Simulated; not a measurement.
# 6 CH3CN in a periodic box: molecular dynamics, part 3 of 3

The plan is to see how the packed molecules move, order and perhaps react. The start is relaxed first. Runs: 300 steps of 0.5 fs under a Langevin thermostat at 300 K; 400 steps of 0.5 fs under a Nosé-Hoover thermostat at 300 K. The molecules were packed at random to 0.784 g/cm³.

DFT PBE+D3(BJ), plane waves, PAW, scalar-relativistic, no spin polarisation.

**11. Snapshots as a file**

Positions (Å) and forces (eV/Å):

```xyz
36
Lattice="8.052 0.000 0.000 0.000 8.052 0.000 0.000 0.000 8.052" Properties=species:S:1:pos:R:3:forces:R:3 pbc="T T T" time_fs=66.5 T=274 dE=0.3470
C     6.092    5.750    1.959    1.220   -0.227   -1.611
C     4.907    5.058    2.344   -1.933   -1.537    0.491
N     4.010    4.352    2.636    1.193    1.163   -0.556
H     6.493    6.347    2.804   -0.200    0.261   -0.656
H     6.844    4.925    1.813   -0.250    0.580    0.046
H     5.991    6.210    0.880    0.126   -0.238    2.161
C     1.559    0.946    7.398   -2.843   -0.415    1.143
C     2.110    0.215    8.504    1.203   -0.304   -0.363
N     2.793   -0.500    9.115   -0.269   -0.017    0.664
H     1.878    1.966    7.365    0.359    0.743   -0.030
H     1.865    0.388    6.528   -0.107   -0.083   -0.737
H     0.404    0.971    7.574    1.756   -0.049   -0.795
C     5.266    2.950    7.085    1.137   -0.427   -0.779
C     6.603    3.193    7.664   -0.928   -0.351   -0.929
N     7.672    3.276    8.106    0.121    0.259    0.263
H     4.601    2.791    7.906   -1.058    0.762    0.622
H     4.964    3.603    6.227    0.088   -0.001    1.082
H     5.224    1.943    6.646    0.517   -0.184   -0.213
C     0.751    2.223    3.404   -0.757   -1.397   -1.123
C     2.003    2.372    4.111   -0.300    0.433    0.360
N     2.968    2.522    4.743   -0.444   -0.062   -0.121
H     0.884    2.139    2.280    0.025    0.378    1.051
H     0.255    1.261    3.692    0.582    0.204   -0.025
H    -0.049    2.940    3.626    0.543    0.555    0.056
C     4.923    0.743    3.181    1.290   -0.032    0.011
C     4.662    0.201    4.516   -0.381   -0.469    1.027
N     4.417   -0.201    5.598    0.483    0.528   -1.687
H     4.554    1.795    3.125    0.651   -0.370    0.137
H     6.030    0.582    2.896   -1.373    0.643    0.558
H     4.379    0.206    2.407   -0.431   -0.415   -0.010
C     2.166    5.225    6.585   -0.004    0.559    1.085
C     0.936    5.659    5.951    0.805    0.230   -0.413
N     0.161    6.072    5.194   -0.766    0.070    0.022
H     2.114    5.247    7.723    0.144   -0.229   -1.333
H     2.416    4.269    6.146    0.016   -0.805    0.274
H     2.982    5.874    6.215   -0.216    0.244    0.328
36
Lattice="8.052 0.000 0.000 0.000 8.052 0.000 0.000 0.000 8.052" Properties=species:S:1:pos:R:3:forces:R:3 pbc="T T T" time_fs=133.5 T=407 dE=0.0881
C     5.971    5.729    1.948    0.336    0.322    0.035
C     4.815    4.850    2.080    1.293    1.748    0.404
N     3.871    4.200    2.133   -1.369   -1.281   -0.047
H     6.773    5.480    2.702   -0.617    0.107   -0.662
H     6.300    5.473    0.917    0.461    0.585    0.476
H     5.748    6.847    2.058   -0.063   -1.668   -0.340
C     1.786    0.970    7.598   -2.311   -0.990   -0.185
C     2.411    0.208    8.647    0.544   -0.203   -0.209
N     2.899   -0.535    9.398   -0.032    0.341    0.161
H     1.447    1.963    7.900   -0.014    0.131    0.233
H     2.346    1.087    6.673    0.400   -0.229   -0.061
H     0.818    0.353    7.364    1.354    1.069    0.076
C     5.193    2.946    6.751    0.805   -1.176    0.373
C     6.468    3.300    7.394    0.220    0.519    0.161
N     7.405    3.654    8.006   -0.781   -0.614   -0.760
H     4.446    3.686    6.959   -0.249    1.022   -0.462
H     5.235    2.589    5.690    0.052    0.666    0.866
H     4.786    2.129    7.358    0.128   -0.537   -0.119
C     0.882    2.737    3.058   -0.312   -1.487   -0.526
C     1.924    2.616    4.038    0.606    0.725    1.253
N     2.694    2.638    4.917   -0.411   -0.360   -0.705
H     1.299    2.330    2.083   -0.824    0.575    0.859
H     0.017    2.116    3.442    0.667    0.313   -0.646
H     0.515    3.761    2.986    0.255    0.237   -0.199
C     5.094    0.511    3.648    1.647    0.566    1.366
C     4.598   -0.167    4.883    1.570    1.491   -2.021
N     4.438   -0.661    5.908   -0.487   -0.602    1.137
H     5.208    1.625    3.750   -0.818   -0.701    0.185
H     6.188    0.249    3.438   -1.299   -0.372    0.338
H     4.455    0.272    2.829   -0.534   -0.109   -0.903
C     2.092    5.372    6.811    0.276    0.077    1.727
C     1.131    5.690    5.782   -0.585    0.220   -0.081
N     0.316    5.870    4.962    0.577   -0.041    0.429
H     1.721    5.327    7.887   -0.269    0.245   -1.266
H     2.444    4.372    6.628    0.197   -0.777   -0.336
H     2.999    6.000    6.878   -0.415    0.189   -0.552
36
Lattice="8.052 0.000 0.000 0.000 8.052 0.000 0.000 0.000 8.052" Properties=species:S:1:pos:R:3:forces:R:3 pbc="T T T" time_fs=200.0 T=282 dE=-0.1315
C     5.736    5.671    1.997    1.338    0.184    0.561
C     4.830    4.595    1.718   -2.485   -0.416   -0.071
N     3.923    3.887    1.461    1.673    0.622    0.312
H     6.031    5.788    3.074   -0.137   -0.588   -0.587
H     6.640    5.441    1.401   -0.004    0.402    0.258
H     5.336    6.658    1.735   -0.302   -0.248   -0.460
C     1.860    0.870    7.734   -1.256   -0.333   -1.612
C     2.635    0.206    8.738   -0.245    0.366    0.671
N     3.018   -0.278    9.723    0.492   -0.187   -0.166
H     0.959    1.299    8.209    0.179   -0.065    0.053
H     2.290    1.683    7.114    0.365   -0.475    0.443
H     1.467    0.107    6.987    0.458    0.696    0.666
C     5.216    3.054    6.555    0.380    0.258    1.101
C     6.445    3.338    7.302   -0.083    0.272   -1.117
N     7.384    3.712    7.873    0.049   -0.333    0.315
H     4.876    3.958    6.039   -0.019    0.088    0.116
H     5.264    2.236    5.840    0.276   -0.076    0.273
H     4.547    2.821    7.394   -0.632   -0.119   -0.405
C     1.118    3.331    2.834   -0.402   -0.736   -0.461
C     1.734    2.877    4.053   -0.069    0.793   -0.964
N     2.295    2.580    5.012    0.624   -0.532    1.178
H     1.737    2.966    1.984   -0.464   -0.005    0.306
H     0.086    2.880    2.835    0.650    0.659   -0.450
H     1.129    4.432    2.762   -0.308   -0.277    0.261
C     5.163    0.558    4.139    0.634    0.788    2.286
C     4.826   -0.314    5.288   -0.172   -0.778    1.805
N     4.573   -1.008    6.217    0.555    1.521   -2.164
H     4.704    1.566    4.248   -0.364   -0.665   -0.188
H     6.254    0.789    4.125   -0.393   -0.675   -0.243
H     4.770    0.045    3.311   -0.354   -0.350   -1.748
C     1.756    5.312    6.905    0.006    0.501    0.103
C     1.151    5.593    5.617   -0.689    0.119    0.848
N     0.420    5.801    4.741    0.056    0.192   -0.623
H     0.988    5.417    7.696    0.235    0.492   -0.276
H     1.923    4.248    6.943    0.744   -0.529   -0.064
H     2.659    5.939    7.073   -0.335   -0.564    0.040
```

On run 2: Against a set 300 K the second half averages 347 K, going from 373 to 282 K over that half. The conserved energy strays from its start by at most 0.10 meV/atom, 0.2 % of the mean kinetic energy, so a step of 0.5 fs is short enough over this time. Over the second half H atoms stand 1.4 Å (root mean square) from where they began, and the farthest move is 3.3 Å.

**12. Results**

The summary covers parts 1 to 3.

| quantity | value |
| --- | --- |
| relaxation of the start | 14 moves, 1.934 eV lower |
| run 1: length | 300 steps of 0.5 fs |
| run 1: temperature, first and last step | 292 and 311 K |
| run 1: temperature, second half | mean 283 K, from 215 to 340 K |
| run 1: potential energy, second half | +31 meV/atom from this run's first step |
| run 1: mean square displacement, second half | H 0.340, N 0.146, C 0.083 Å² |
| run 2: length | 400 steps of 0.5 fs |
| run 2: temperature, first and last step | 300 and 282 K |
| run 2: temperature, second half | mean 347 K, from 266 to 424 K |
| run 2: potential energy, second half | +2 meV/atom from this run's first step |
| run 2: largest change of the conserved energy | 0.10 meV/atom |
| run 2: mean square displacement, second half | H 2.1, C 0.560, N 0.552 Å² |

What this shows: Mean temperatures of the second halves: 283 K, 347 K. In the last run: over the second half H atoms stand 1.4 Å (root mean square) from where they began, and the farthest move is 3.3 Å. 200 fs on 36 atoms is far too short and small for converged averages. The nuclei move classically, without zero-point motion, which matters most for hydrogen. The settings are cheap ones for dynamics (low accuracy level or one k-point).

Wall times with 36 atoms in the input: PBE-D3(BJ) relaxation, 46 s; PBE-D3(BJ) dynamics run (2 runs), 11 to 13 min each. They ran on one thread of Arm Neoverse V2. Launch command: `dft run input.yaml --threads 1 --pin off --max-ram 3072MiB --backend cpu --events-out ev --progress --plain --runs-dir out`. Each time covers all that its run computed. The hosts were shared with other jobs. The program was a development build.
